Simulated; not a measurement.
# CH5AlBBr: single point from an input written key by key

The task is a single point from an input written key by key, for CH5AlBBr. SMILES: C[BH][AlH][Br].

Program: an electronic-structure code through its Python package. Level of theory: wB97M-V/def2-SVP. These are calculated values, not measurements.

### Step 1. The system

Bond lengths: C1–B2 1.534 Å, B2–Al3 2.071 Å, Al3–Br4 2.276 Å, C1–H5 1.147 Å, C1–H6 1.097 Å, C1–H7 1.109 Å, B2–H8 1.216 Å, Al3–H9 1.644 Å. Angles: C1–B2–Al3 120.8°, C1–B2–H8 117.7°, Al3–B2–H8 121.4°, B2–C1–H5 110.9°, B2–C1–H6 114.9°, B2–C1–H7 111.4°, H5–C1–H6 105.6°, H5–C1–H7 104.7°, H6–C1–H7 108.6°, B2–Al3–Br4 120.4°, B2–Al3–H9 119.1°, Br4–Al3–H9 120.4°.

The script holds or builds the structure itself.

### Step 2. The code

ch5albbr.py reads:

```python
"""CH5AlBBr through the session interface."""

import dft as az

DECK = """
crystal:
  periodic: [false, false, false]
  atoms:
    - { symbol: C, position_ang: [0.1989, 0.6121, -1.222] }
    - { symbol: B, position_ang: [0.751, -0.2459, -0.0765] }
    - { symbol: Al, position_ang: [-0.4448, -0.7653, 1.5331] }
    - { symbol: Br, position_ang: [-2.5859, -0.0063, 1.6686] }
    - { symbol: H, position_ang: [-0.1727, 1.6247, -0.833] }
    - { symbol: H, position_ang: [0.922, 0.8463, -2.0131] }
    - { symbol: H, position_ang: [-0.6936, 0.1438, -1.6849] }
    - { symbol: H, position_ang: [1.9122, -0.5999, -0.1433] }
    - { symbol: H, position_ang: [0.2015, -1.6559, 2.7541] }
basis:
  gaussian: { orbitals: def2-SVP }
hamiltonian:
  xc: { name: wB97M-V }
"""

session = az.Session.from_yaml(DECK)
data = session.plan(threads=1).execute().report

print("reference energy %16.6f eV" % data["reference_energy_ev"])
print("total energy     %16.6f eV" % data["free_energy_ev"])
print("occupied orbitals outside the frozen core (up, down):", data["n_occupied"], " frozen:", data["n_frozen"], " virtual:", data["n_virtual"])
symbols = ["C", "B", "Al", "Br", "H", "H", "H", "H", "H"]
state = data["mean_field"]["state"]
print(f"mean field: {state['energy']['hartree']:.7f} Ha, <S^2> = {abs(state['spin_squared']):.4f}, stability: {state.get('stability', {}).get('kind')}")
```

### Step 3. The run

Command:

```bash
$ python ch5albbr.py
```

The log of the run:

```text
reference energy    -78421.206552 eV
total energy        -78421.206552 eV
occupied orbitals outside the frozen core (up, down): [32, 32]  frozen: 0  virtual: [71, 71]
mean field: -2881.9261850 Ha, <S^2> = 0.0000, stability: minimum
```

It took 14 s on 1 thread of Arm Neoverse V2, shared host; peak memory 0.33 GiB.

### Step 4. Size and end state of the run

From the engine's report, whether the script printed it or not:

```
             item         value
SCF cycles in all            18
         orbitals           103
total energy (eV)  -78421.20655
```

### Step 5. The command-line twin

The engine's input of that run, saved to a file, gives the whole log.

input.yaml reads:

```yaml
crystal:
  periodic: [false, false, false]
  atoms:
    - { symbol: C, position_ang: [0.1989, 0.6121, -1.222] }
    - { symbol: B, position_ang: [0.751, -0.2459, -0.0765] }
    - { symbol: Al, position_ang: [-0.4448, -0.7653, 1.5331] }
    - { symbol: Br, position_ang: [-2.5859, -0.0063, 1.6686] }
    - { symbol: H, position_ang: [-0.1727, 1.6247, -0.833] }
    - { symbol: H, position_ang: [0.922, 0.8463, -2.0131] }
    - { symbol: H, position_ang: [-0.6936, 0.1438, -1.6849] }
    - { symbol: H, position_ang: [1.9122, -0.5999, -0.1433] }
    - { symbol: H, position_ang: [0.2015, -1.6559, 2.7541] }
basis:
  gaussian: { orbitals: def2-SVP }
hamiltonian:
  xc: { name: wB97M-V }
```

Command:

```bash
$ dft run input.yaml --threads 1 --pin off --max-ram 4096MiB --backend cpu --events-out ev --progress --plain --runs-dir out
```

The log of the run, shortened:

```text
Warning: RAYON_NUM_THREADS=1 ignored (pool sized by the plan → 1); use --threads N
[...]
Functional definition: wB97M-V
[...]
  gx(w, u) = 1 - cx + cx01*u + cx10*w
  gss(w, u) = css00 + css04*u^4 + css10*w + css20*w^2 + css43*w^4*u^3
  gos(w, u) = cos00 + cos10*w + (cos20 + cos21*u)*w^2 + (cos60 + cos61*u)*w^6
[...]
      + integral(e_c_pw_mod_opposite_spin*gos(b97_w_opposite, b97_u_opposite)) + vv10(b, c)
1013 factors; integrals over basis functions are off by at most 1.3e-3 eV
291 factors; integrals over basis functions are off by at most 1.1e-5 eV
[...]
mean field -78421.20650543 eV, -2881.9261832716 hartree, gradient 3.3e-5 eV, S^2 0.000000; 0 other end points of the search recorded, 0 dependent functions left out
reference -78421.20655172 eV, -2881.9261849727 hartree; 32, 32 occupied and 71, 71 virtual orbitals, 1013 factors
Total energy: -78421.20655172 eV, -2881.9261849727 hartree
```

Run time: 14 s. Hardware: 1 thread of Arm Neoverse V2, shared host; peak memory 0.29 GiB.

Script and command line differ by 0.000 meV in the energy.

### Step 6. Summary of results

```
    quantity           value
total energy  -78421.2066 eV
```

In words: The run converged in 18 cycles with 103 orbitals. Total energies depend on the basis set; only differences at equal settings carry meaning. The geometry is a force-field or estimated start, not a minimum of this method, and the basis set is short of its limit.
